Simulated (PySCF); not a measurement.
# From one method to the next for ZnP (quartet), part 3 of 4

PySCF 2.14.0; each run moves one setting of the base script, with the edits that it forces. The steps go on from the part before.

### 4 CASCI (ROHF)

Edit 2 changes step after the SCF: stability → casci; SCF type: UHF → ROHF; active space: none → 5 electrons in 6 orbitals.

Contents of input.py:

```python
from pyscf import gto, scf, mcscf

mol = gto.M(
    atom='Zn 0 0 0; P 0 0 2.142',
    basis='x2c-svpall',
    charge=0,
    spin=3,
    verbose=4,
)
mf = scf.ROHF(mol)
mf = mf.sfx2c1e()
mf.kernel()
mc = mcscf.CASCI(mf, 6, 5)
mc.kernel()
mc.analyze()
mf.dip_moment()
print('orbital energies (hartree):', mf.mo_energy[..., max(0, mol.nelec[1]-3):mol.nelec[0]+3].round(4))
```

Run with:

```bash
> OMP_NUM_THREADS=1 python input.py
```

The program printed:

```text
[... 40 set-up lines left out, the same as in an earlier log ...]
init E= -2135.34698789959
  HOMO = -0.0729829806743343  LUMO = 0.195142819941028  gap/eV = 7.29607
cycle= 1 E= -2135.29873351893  delta_E= 0.0483  |g|= 0.199  |ddm|= 1.47
  HOMO = -0.130754654654995  LUMO = 0.172671198692379  gap/eV = 8.25664
cycle= 2 E= -2135.31271538428  delta_E= -0.014  |g|= 0.157  |ddm|= 0.486
  HOMO = -0.11462879008909  LUMO = 0.186401969619324  gap/eV = 8.19146
cycle= 3 E= -2135.31733336735  delta_E= -0.00462  |g|= 0.0272  |ddm|= 0.107
  HOMO = -0.107487141259979  LUMO = 0.188969106641744  gap/eV = 8.06699
cycle= 4 E= -2135.3190624055  delta_E= -0.00173  |g|= 0.014  |ddm|= 0.0963
  HOMO = -0.105735013182314  LUMO = 0.188601757096073  gap/eV = 8.00931
cycle= 5 E= -2135.32005530114  delta_E= -0.000993  |g|= 0.00832  |ddm|= 0.0849
  HOMO = -0.105527398866793  LUMO = 0.18763663636759  gap/eV = 7.97740
cycle= 6 E= -2135.32032837986  delta_E= -0.000273  |g|= 0.00206  |ddm|= 0.0656
  HOMO = -0.105508674333876  LUMO = 0.187621844534776  gap/eV = 7.97649
cycle= 7 E= -2135.32033350201  delta_E= -5.12e-06  |g|= 0.000519  |ddm|= 0.00645
  HOMO = -0.105458872303029  LUMO = 0.187534056704901  gap/eV = 7.97274
cycle= 8 E= -2135.32033409182  delta_E= -5.9e-07  |g|= 0.000149  |ddm|= 0.00325
  HOMO = -0.105450909462941  LUMO = 0.187544100643939  gap/eV = 7.97280
cycle= 9 E= -2135.32033410896  delta_E= -1.71e-08  |g|= 3.15e-05  |ddm|= 0.000382
  HOMO = -0.105464778563121  LUMO = 0.187537428967071  gap/eV = 7.97300
cycle= 10 E= -2135.32033410997  delta_E= -1.01e-09  |g|= 8.01e-06  |ddm|= 0.00011
  HOMO = -0.105464572370889  LUMO = 0.187537180352385  gap/eV = 7.97298
cycle= 11 E= -2135.32033411004  delta_E= -6.73e-11  |g|= 2.42e-06  |ddm|= 2.56e-05
  HOMO = -0.105464751051595  LUMO = 0.187537144186106  gap/eV = 7.97299
Extra cycle  E= -2135.32033411004  delta_E= -5e-12  |g|= 1.5e-06  |ddm|= 5.08e-06
converged SCF energy = -2135.32033411004

******** <class 'pyscf.mcscf.casci.CASCI'> ********
CAS (4e+1e, 6o), ncore = 20, nvir = 28
natorb = False
canonicalization = True
sorting_mo_energy = False
******** <class 'pyscf.fci.direct_spin1.FCISolver'> ********
max. cycles = 200
conv_tol = 1e-08
davidson only = False
linear dependence = 1e-12
level shift = 0.001
max iter space = 12
nroots = 1
pspace_size = 400
spin = None
Density matrix diagonal elements [1.9875596  0.99999327 0.99972574 0.99773566 0.00300665 0.01197909]
CASCI converged
CASCI E = -2135.32534103705  E(CI) = -4.58913996854972  S^2 = 3.7500000
Natural occ [1.98830363 1.         0.99981269 0.99703606 0.0118854  0.00296221]
Natural orbital (expansion on meta-Lowdin AOs) in CAS space
               #1        #2        #3        #4        #5
0 Zn 1s          0.00009   0.00000   0.00000  -0.00008  -0.00000
0 Zn 2s         -0.00006  -0.00000   0.00000   0.00015  -0.00000
0 Zn 3s          0.00033   0.00000   0.00000   0.00014   0.00000
0 Zn 4s          0.51938  -0.00000   0.00000   0.76142  -0.00000
0 Zn 5s         -0.04812  -0.00000  -0.00000   0.13545   0.00000
0 Zn 2px        -0.00000  -0.00019  -0.00024   0.00000   0.00007
0 Zn 2py         0.00000   0.00024  -0.00019   0.00000   0.00005
0 Zn 2pz         0.00010  -0.00000   0.00000   0.00026  -0.00000
0 Zn 3px         0.00000  -0.00038  -0.00049  -0.00000  -0.00041
0 Zn 3py         0.00000   0.00049  -0.00039  -0.00000  -0.00032
0 Zn 3pz        -0.00124  -0.00000  -0.00000   0.00032  -0.00000
0 Zn 4px        -0.00000   0.06960   0.09593  -0.00000   0.76177
0 Zn 4py        -0.00000  -0.08850   0.07544  -0.00000   0.59909
0 Zn 4pz         0.06929   0.00000   0.00000  -0.25501  -0.00000
0 Zn 3dxy       -0.00000   0.00000  -0.00000   0.00000  -0.00000
0 Zn 3dyz        0.00000   0.03674  -0.02890  -0.00000  -0.00050
0 Zn 3dz^2      -0.05671  -0.00000   0.00000   0.07886   0.00000
0 Zn 3dxz        0.00000  -0.02889  -0.03675  -0.00000  -0.00063
0 Zn 3dx2-y2    -0.00000   0.00000  -0.00000  -0.00000  -0.00000
0 Zn 4dxy        0.00000  -0.00000  -0.00000  -0.00000  -0.00000
0 Zn 4dyz        0.00000  -0.01440   0.01114  -0.00000  -0.01909
0 Zn 4dz^2       0.01213  -0.00000   0.00000   0.05386   0.00000
0 Zn 4dxz        0.00000   0.01133   0.01417  -0.00000  -0.02428
0 Zn 4dx2-y2    -0.00000  -0.00000  -0.00000   0.00000   0.00000
0 Zn 5dxy        0.00000   0.00000  -0.00000  -0.00000  -0.00000
0 Zn 5dyz        0.00000  -0.01585   0.01175  -0.00000  -0.07338
0 Zn 5dz^2      -0.00332  -0.00000  -0.00000   0.11963   0.00000
0 Zn 5dxz       -0.00000   0.01246   0.01494   0.00000  -0.09330
0 Zn 5dx2-y2    -0.00000  -0.00000  -0.00000   0.00000   0.00000
0 Zn 4f-3        0.00000   0.00000   0.00000  -0.00000  -0.00000
0 Zn 4f-2       -0.00000  -0.00000   0.00000   0.00000   0.00000
0 Zn 4f-1        0.00000  -0.00087   0.00068  -0.00000  -0.00045
0 Zn 4f+0        0.00074   0.00000   0.00000   0.00010  -0.00000
0 Zn 4f+1       -0.00000   0.00069   0.00087   0.00000  -0.00057
0 Zn 4f+2       -0.00000   0.00000   0.00000   0.00000   0.00000
0 Zn 4f+3        0.00000  -0.00000  -0.00000   0.00000  -0.00000
1 P 1s           0.00421  -0.00000   0.00000   0.00077  -0.00000
1 P 2s          -0.04248   0.00000  -0.00000  -0.00328   0.00000
1 P 3s          -0.26219   0.00000  -0.00000  -0.16614   0.00000
1 P 4s          -0.02511   0.00000  -0.00000  -0.11384   0.00000
1 P 2px          0.00000  -0.00386  -0.00491  -0.00000   0.00032
1 P 2py          0.00000   0.00491  -0.00386  -0.00000   0.00025
1 P 2pz          0.00510  -0.00000  -0.00000  -0.00126   0.00000
1 P 3px         -0.00000   0.61206   0.77731   0.00000  -0.10050
1 P 3py         -0.00000  -0.77826   0.61132  -0.00000  -0.07904
1 P 3pz         -0.80240  -0.00000  -0.00000   0.50879   0.00000
1 P 4px         -0.00000   0.02397   0.03104   0.00000   0.05677
1 P 4py          0.00000  -0.03049   0.02441  -0.00000   0.04465
1 P 4pz         -0.00821  -0.00000  -0.00000   0.09732   0.00000
1 P 3dxy         0.00000  -0.00000   0.00000  -0.00000  -0.00000
1 P 3dyz        -0.00000   0.03975  -0.03220   0.00000  -0.09614
1 P 3dz^2        0.06793  -0.00000   0.00000  -0.06723  -0.00000
1 P 3dxz         0.00000  -0.03126  -0.04094  -0.00000  -0.12225
1 P 3dx2-y2     -0.00000  -0.00000   0.00000   0.00000  -0.00000
               #6
0 Zn 1s          0.00001
0 Zn 2s         -0.00004
0 Zn 3s         -0.00009
0 Zn 4s         -0.04147
0 Zn 5s          0.97476
0 Zn 2px        -0.00000
0 Zn 2py        -0.00000
0 Zn 2pz         0.00017
0 Zn 3px         0.00000
0 Zn 3py         0.00000
0 Zn 3pz         0.00028
0 Zn 4px        -0.00000
0 Zn 4py         0.00000
0 Zn 4pz         0.11483
0 Zn 3dxy        0.00000
0 Zn 3dyz        0.00000
0 Zn 3dz^2      -0.00814
0 Zn 3dxz        0.00000
0 Zn 3dx2-y2    -0.00000
0 Zn 4dxy       -0.00000
0 Zn 4dyz       -0.00000
0 Zn 4dz^2      -0.03133
0 Zn 4dxz        0.00000
0 Zn 4dx2-y2     0.00000
0 Zn 5dxy       -0.00000
0 Zn 5dyz       -0.00000
0 Zn 5dz^2      -0.08995
0 Zn 5dxz        0.00000
0 Zn 5dx2-y2     0.00000
0 Zn 4f-3        0.00000
0 Zn 4f-2       -0.00000
0 Zn 4f-1       -0.00000
0 Zn 4f+0       -0.00150
0 Zn 4f+1        0.00000
0 Zn 4f+2       -0.00000
0 Zn 4f+3       -0.00000
1 P 1s          -0.00026
1 P 2s           0.00613
1 P 3s           0.03072
1 P 4s           0.07825
1 P 2px         -0.00000
1 P 2py          0.00000
1 P 2pz          0.00031
1 P 3px          0.00000
1 P 3py         -0.00000
1 P 3pz         -0.09565
1 P 4px         -0.00000
1 P 4py          0.00000
1 P 4pz         -0.01879
1 P 3dxy        -0.00000
1 P 3dyz        -0.00000
1 P 3dz^2       -0.09589
1 P 3dxz         0.00000
1 P 3dx2-y2     -0.00000
<mo_coeff-mcscf|mo_coeff-hf>  1      1        1.00000000
<mo_coeff-mcscf|mo_coeff-hf>  2      2        1.00000000
<mo_coeff-mcscf|mo_coeff-hf>  3      3        1.00000000
<mo_coeff-mcscf|mo_coeff-hf>  4      5        0.98721937
<mo_coeff-mcscf|mo_coeff-hf>  5      4        0.98721937
<mo_coeff-mcscf|mo_coeff-hf>  6      6        1.00000000
<mo_coeff-mcscf|mo_coeff-hf>  7      7        0.99999996
<mo_coeff-mcscf|mo_coeff-hf>  8      8        0.99999983
<mo_coeff-mcscf|mo_coeff-hf>  9      9        0.62499052
<mo_coeff-mcscf|mo_coeff-hf>  9      10       0.78063234
<mo_coeff-mcscf|mo_coeff-hf>  10     9        0.78063234
<mo_coeff-mcscf|mo_coeff-hf>  10     10      -0.62499052
<mo_coeff-mcscf|mo_coeff-hf>  11     11       0.99999996
<mo_coeff-mcscf|mo_coeff-hf>  12     14       0.99999978
<mo_coeff-mcscf|mo_coeff-hf>  13     12       0.86921521
<mo_coeff-mcscf|mo_coeff-hf>  13     13      -0.49443385
<mo_coeff-mcscf|mo_coeff-hf>  14     12       0.49443385
<mo_coeff-mcscf|mo_coeff-hf>  14     13       0.86921521
<mo_coeff-mcscf|mo_coeff-hf>  15     15       0.99958614
<mo_coeff-mcscf|mo_coeff-hf>  16     16       0.99917004
<mo_coeff-mcscf|mo_coeff-hf>  17     17       0.99915810
<mo_coeff-mcscf|mo_coeff-hf>  18     18      -0.59090458
<mo_coeff-mcscf|mo_coeff-hf>  18     19       0.80674141
<mo_coeff-mcscf|mo_coeff-hf>  19     18       0.80674141
<mo_coeff-mcscf|mo_coeff-hf>  19     19       0.59090458
<mo_coeff-mcscf|mo_coeff-hf>  20     20       0.99959800
<mo_coeff-mcscf|mo_coeff-hf>  21     21       1.00000000
<mo_coeff-mcscf|mo_coeff-hf>  22     22       1.00000000
<mo_coeff-mcscf|mo_coeff-hf>  23     23       1.00000000
<mo_coeff-mcscf|mo_coeff-hf>  24     24       1.00000000
<mo_coeff-mcscf|mo_coeff-hf>  25     25       1.00000000
<mo_coeff-mcscf|mo_coeff-hf>  26     26       1.00000000
<mo_coeff-mcscf|mo_coeff-hf>  27     27       0.99996422
<mo_coeff-mcscf|mo_coeff-hf>  28     28       0.99990680
<mo_coeff-mcscf|mo_coeff-hf>  29     29       0.89470594
<mo_coeff-mcscf|mo_coeff-hf>  29     30      -0.44664296
<mo_coeff-mcscf|mo_coeff-hf>  30     29       0.44664301
<mo_coeff-mcscf|mo_coeff-hf>  30     30       0.89470605
<mo_coeff-mcscf|mo_coeff-hf>  31     31       0.83521405
<mo_coeff-mcscf|mo_coeff-hf>  31     32      -0.54983561
<mo_coeff-mcscf|mo_coeff-hf>  32     31       0.54985387
<mo_coeff-mcscf|mo_coeff-hf>  32     32       0.83524179
<mo_coeff-mcscf|mo_coeff-hf>  33     33       0.99998139
<mo_coeff-mcscf|mo_coeff-hf>  34     34       0.99987621
<mo_coeff-mcscf|mo_coeff-hf>  35     35       0.98976832
<mo_coeff-mcscf|mo_coeff-hf>  36     36       0.98976764
<mo_coeff-mcscf|mo_coeff-hf>  37     37       0.98857375
<mo_coeff-mcscf|mo_coeff-hf>  38     38       0.98857374
<mo_coeff-mcscf|mo_coeff-hf>  39     39       0.99995432
<mo_coeff-mcscf|mo_coeff-hf>  40     40       0.86815838
<mo_coeff-mcscf|mo_coeff-hf>  40     41      -0.49625727
<mo_coeff-mcscf|mo_coeff-hf>  41     40       0.49625748
<mo_coeff-mcscf|mo_coeff-hf>  41     41       0.86815874
<mo_coeff-mcscf|mo_coeff-hf>  42     42       0.99996916
<mo_coeff-mcscf|mo_coeff-hf>  43     43       0.41827985
<mo_coeff-mcscf|mo_coeff-hf>  43     44       0.90831791
<mo_coeff-mcscf|mo_coeff-hf>  44     43       0.90831813
<mo_coeff-mcscf|mo_coeff-hf>  44     44      -0.41827995
<mo_coeff-mcscf|mo_coeff-hf>  45     45       0.81150112
<mo_coeff-mcscf|mo_coeff-hf>  45     46      -0.58435012
<mo_coeff-mcscf|mo_coeff-hf>  46     45       0.58435016
<mo_coeff-mcscf|mo_coeff-hf>  46     46       0.81150118
<mo_coeff-mcscf|mo_coeff-hf>  47     47       0.99999523
<mo_coeff-mcscf|mo_coeff-hf>  48     48       0.42037575
<mo_coeff-mcscf|mo_coeff-hf>  48     49       0.90728640
<mo_coeff-mcscf|mo_coeff-hf>  49     48       0.90728977
<mo_coeff-mcscf|mo_coeff-hf>  49     49      -0.42037731
<mo_coeff-mcscf|mo_coeff-hf>  50     51       0.99946840
<mo_coeff-mcscf|mo_coeff-hf>  51     50       0.99953562
<mo_coeff-mcscf|mo_coeff-hf>  52     52       0.97964694
<mo_coeff-mcscf|mo_coeff-hf>  53     53       0.97965058
<mo_coeff-mcscf|mo_coeff-hf>  54     54       0.99993274
** Largest CI components **
  [alpha occ-orbitals] [beta occ-orbitals]            CI coefficient
  [0 1 2 3]            [0]                             0.994885779405
 ** Mulliken pop on meta-lowdin orthogonal AOs  **
 ** Mulliken pop  **
pop of  0 Zn 1s           2.00000
pop of  0 Zn 2s           2.00000
pop of  0 Zn 3s           2.00000
pop of  0 Zn 4s           1.29956
pop of  0 Zn 5s           0.02750
pop of  0 Zn 2px          2.00000
pop of  0 Zn 2py          2.00000
pop of  0 Zn 2pz          2.00000
pop of  0 Zn 3px          2.00000
pop of  0 Zn 3py          2.00000
pop of  0 Zn 3pz          1.99999
pop of  0 Zn 4px          0.02100
pop of  0 Zn 4py          0.01785
pop of  0 Zn 4pz          0.07955
pop of  0 Zn 3dxy         1.99996
pop of  0 Zn 3dyz         1.99742
pop of  0 Zn 3dz^2        1.98997
pop of  0 Zn 3dxz         1.99742
pop of  0 Zn 3dx2-y2      1.99996
pop of  0 Zn 4dxy         0.00003
pop of  0 Zn 4dyz         0.00044
pop of  0 Zn 4dz^2        0.00356
pop of  0 Zn 4dxz         0.00044
pop of  0 Zn 4dx2-y2      0.00003
pop of  0 Zn 5dxy         0.00000
pop of  0 Zn 5dyz         0.00046
pop of  0 Zn 5dz^2        0.01433
pop of  0 Zn 5dxz         0.00049
pop of  0 Zn 5dx2-y2      0.00000
pop of  0 Zn 4f-3         0.00000
pop of  0 Zn 4f-2         0.00000
pop of  0 Zn 4f-1         0.00000
pop of  0 Zn 4f+0         0.00000
pop of  0 Zn 4f+1         0.00000
pop of  0 Zn 4f+2         0.00000
pop of  0 Zn 4f+3         0.00000
pop of  1 P 1s            2.00000
pop of  1 P 2s            1.99961
pop of  1 P 3s            1.95238
pop of  1 P 4s            0.01454
pop of  1 P 2px           1.99995
pop of  1 P 2py           1.99995
pop of  1 P 2pz           1.99999
pop of  1 P 3px           0.98312
pop of  1 P 3py           0.98368
pop of  1 P 3pz           1.58031
pop of  1 P 4px           0.00162
pop of  1 P 4py           0.00160
pop of  1 P 4pz           0.00987
pop of  1 P 3dxy          0.00001
pop of  1 P 3dyz          0.00308
pop of  1 P 3dz^2         0.01714
pop of  1 P 3dxz          0.00318
pop of  1 P 3dx2-y2       0.00001
 ** Mulliken atomic charges  **
charge of    0Zn =      0.55005
charge of    1P =     -0.55005
Mulliken spin population analysis on meta-Lowdin AOs:
 ** Mulliken pop on meta-lowdin orthogonal AOs  **
 ** Mulliken pop  **
pop of  0 Zn 1s           0.00000
pop of  0 Zn 2s           0.00000
pop of  0 Zn 3s           0.00000
pop of  0 Zn 4s           0.57276
pop of  0 Zn 5s           0.02188
pop of  0 Zn 2px          0.00000
pop of  0 Zn 2py          0.00000
pop of  0 Zn 2pz          0.00000
pop of  0 Zn 3px          0.00000
pop of  0 Zn 3py          0.00000
pop of  0 Zn 3pz          0.00000
pop of  0 Zn 4px          0.01497
pop of  0 Zn 4py          0.01410
pop of  0 Zn 4pz          0.06441
pop of  0 Zn 3dxy        -0.00000
pop of  0 Zn 3dyz         0.00218
pop of  0 Zn 3dz^2        0.00623
pop of  0 Zn 3dxz         0.00218
pop of  0 Zn 3dx2-y2     -0.00000
pop of  0 Zn 4dxy        -0.00000
pop of  0 Zn 4dyz         0.00033
pop of  0 Zn 4dz^2        0.00288
pop of  0 Zn 4dxz         0.00033
pop of  0 Zn 4dx2-y2     -0.00000
pop of  0 Zn 5dxy        -0.00000
pop of  0 Zn 5dyz         0.00041
pop of  0 Zn 5dz^2        0.01417
pop of  0 Zn 5dxz         0.00041
pop of  0 Zn 5dx2-y2     -0.00000
pop of  0 Zn 4f-3         0.00000
pop of  0 Zn 4f-2         0.00000
pop of  0 Zn 4f-1         0.00000
pop of  0 Zn 4f+0         0.00000
pop of  0 Zn 4f+1         0.00000
pop of  0 Zn 4f+2        -0.00000
pop of  0 Zn 4f+3         0.00000
pop of  1 P 1s            0.00000
pop of  1 P 2s            0.00003
pop of  1 P 3s            0.02753
pop of  1 P 4s            0.01288
pop of  1 P 2px           0.00004
pop of  1 P 2py           0.00004
pop of  1 P 2pz           0.00000
pop of  1 P 3px           0.97787
pop of  1 P 3py           0.97879
pop of  1 P 3pz           0.26299
pop of  1 P 4px           0.00153
pop of  1 P 4py           0.00152
pop of  1 P 4pz           0.00940
pop of  1 P 3dxy         -0.00000
pop of  1 P 3dyz          0.00261
pop of  1 P 3dz^2         0.00486
pop of  1 P 3dxz          0.00265
pop of  1 P 3dx2-y2       0.00000
 ** Mulliken atomic charges  **
charge of    0Zn =     29.28275
charge of    1P =     12.71725
spop of 0 Zn 1s         0.00000
spop of 0 Zn 2s         0.00000
spop of 0 Zn 3s         0.00000
spop of 0 Zn 4s         0.57276
spop of 0 Zn 5s         0.02188
spop of 0 Zn 2px        0.00000
spop of 0 Zn 2py        0.00000
spop of 0 Zn 2pz        0.00000
spop of 0 Zn 3px        0.00000
spop of 0 Zn 3py        0.00000
spop of 0 Zn 3pz        0.00000
spop of 0 Zn 4px        0.01497
spop of 0 Zn 4py        0.01410
spop of 0 Zn 4pz        0.06441
spop of 0 Zn 3dxy      -0.00000
spop of 0 Zn 3dyz       0.00218
spop of 0 Zn 3dz^2      0.00623
spop of 0 Zn 3dxz       0.00218
spop of 0 Zn 3dx2-y2   -0.00000
spop of 0 Zn 4dxy      -0.00000
spop of 0 Zn 4dyz       0.00033
spop of 0 Zn 4dz^2      0.00288
spop of 0 Zn 4dxz       0.00033
spop of 0 Zn 4dx2-y2   -0.00000
spop of 0 Zn 5dxy      -0.00000
spop of 0 Zn 5dyz       0.00041
spop of 0 Zn 5dz^2      0.01417
spop of 0 Zn 5dxz       0.00041
spop of 0 Zn 5dx2-y2   -0.00000
spop of 0 Zn 4f-3       0.00000
spop of 0 Zn 4f-2       0.00000
spop of 0 Zn 4f-1       0.00000
spop of 0 Zn 4f+0       0.00000
spop of 0 Zn 4f+1       0.00000
spop of 0 Zn 4f+2      -0.00000
spop of 0 Zn 4f+3       0.00000
spop of 1 P 1s          0.00000
spop of 1 P 2s          0.00003
spop of 1 P 3s          0.02753
spop of 1 P 4s          0.01288
spop of 1 P 2px         0.00004
spop of 1 P 2py         0.00004
spop of 1 P 2pz         0.00000
spop of 1 P 3px         0.97787
spop of 1 P 3py         0.97879
spop of 1 P 3pz         0.26299
spop of 1 P 4px         0.00153
spop of 1 P 4py         0.00152
spop of 1 P 4pz         0.00940
spop of 1 P 3dxy       -0.00000
spop of 1 P 3dyz        0.00261
spop of 1 P 3dz^2       0.00486
spop of 1 P 3dxz        0.00265
spop of 1 P 3dx2-y2     0.00000
Mulliken atomic spins:
spin of  0Zn =      0.71725
spin of  1P =      2.28275
Dipole moment(X, Y, Z, Debye):  0.00000, -0.00000, -1.44758
orbital energies (hartree): [-0.802  -0.7021 -0.3753 -0.1522 -0.1522 -0.1055  0.1875  0.1911  0.1911]
```

Run time: 1.8 s. Hardware: 1 thread of Arm Neoverse V1, shared host.

This run: E(SCF) = -2135.320334 Eh (+0.1647 eV from the base), 11 cycles, E(CAS) − E(SCF) = -0.00501 Eh, μ = 1.45 D (of the SCF density).

Natural occupations of the active orbitals: 1.99, 1.00, 1.00, 1.00, 0.01, 0.00. All lie within 0.1 of a whole number.

### 5 Polarisability

Edit 3 changes step after the SCF: stability → polarizability.

Contents of input.py:

```python
from pyscf import gto, scf
from pyscf.prop.polarizability import uhf as pol

mol = gto.M(
    atom='Zn 0 0 0; P 0 0 2.142',
    basis='x2c-svpall',
    charge=0,
    spin=3,
    verbose=4,
)
mf = scf.UHF(mol)
mf = mf.sfx2c1e()
mf.kernel()
print('polarizability (a.u.)')
print(pol.Polarizability(mf).polarizability().round(4))
mf.dip_moment()
print('orbital energies (hartree):', [e[max(0, n-3):n+3].round(4) for e, n in zip(mf.mo_energy, mol.nelec)])
```

Run with:

```bash
> OMP_NUM_THREADS=1 python input.py
```

The program printed:

```text
[... 40 set-up lines left out, the same as in an earlier log ...]
init E= -2135.34698789959
[... the frontier-level lines of each cycle are left out ...]

cycle= 1 E= -2135.29873351894  delta_E= 0.0483  |g|= 0.164  |ddm|= 1.47
cycle= 2 E= -2135.31730466062  delta_E= -0.0186  |g|= 0.113  |ddm|= 0.422
cycle= 3 E= -2135.32245679589  delta_E= -0.00515  |g|= 0.0331  |ddm|= 0.102
cycle= 4 E= -2135.3250672618  delta_E= -0.00261  |g|= 0.0152  |ddm|= 0.127
cycle= 5 E= -2135.32598984905  delta_E= -0.000923  |g|= 0.00812  |ddm|= 0.0764
cycle= 6 E= -2135.32629056173  delta_E= -0.000301  |g|= 0.00416  |ddm|= 0.0488
cycle= 7 E= -2135.32637862666  delta_E= -8.81e-05  |g|= 0.00138  |ddm|= 0.0346
cycle= 8 E= -2135.32638561677  delta_E= -6.99e-06  |g|= 0.000261  |ddm|= 0.0116
cycle= 9 E= -2135.32638575365  delta_E= -1.37e-07  |g|= 6.09e-05  |ddm|= 0.00121
cycle= 10 E= -2135.32638575987  delta_E= -6.23e-09  |g|= 1.35e-05  |ddm|= 0.00024
cycle= 11 E= -2135.32638576013  delta_E= -2.52e-10  |g|= 2.42e-06  |ddm|= 5.36e-05
Extra cycle  E= -2135.32638576013  delta_E= -6.82e-12  |g|= 1.08e-06  |ddm|= 6.9e-06
converged SCF energy = -2135.32638576013  <S^2> = 3.7698797  2S+1 = 4.0099275
polarizability (a.u.)
Isotropic polarizability 42.5722900971
Polarizability anisotropy 27.1601338256
[[33.5189  0.      0.    ]
 [ 0.     33.5189  0.    ]
 [ 0.      0.     60.679 ]]
Dipole moment(X, Y, Z, Debye):  0.00000, -0.00000, -1.39884
orbital energies (hartree): [array([-0.3739, -0.3739, -0.2676,  0.1609,  0.1609,  0.171 ]), array([-0.7984, -0.6154, -0.3378,  0.038 ,  0.0508,  0.0508])]
```

Wall time 1.8 s (1 thread of Arm Neoverse V1, shared host).

Outcome: E(SCF) = -2135.326386 Eh (no change), 11 cycles, ⟨S²⟩ = 3.770, μ = 1.40 D, α(xx, yy, zz) = 33.5, 33.5, 60.7 bohr³.

(Continued in part 4 of 4.)
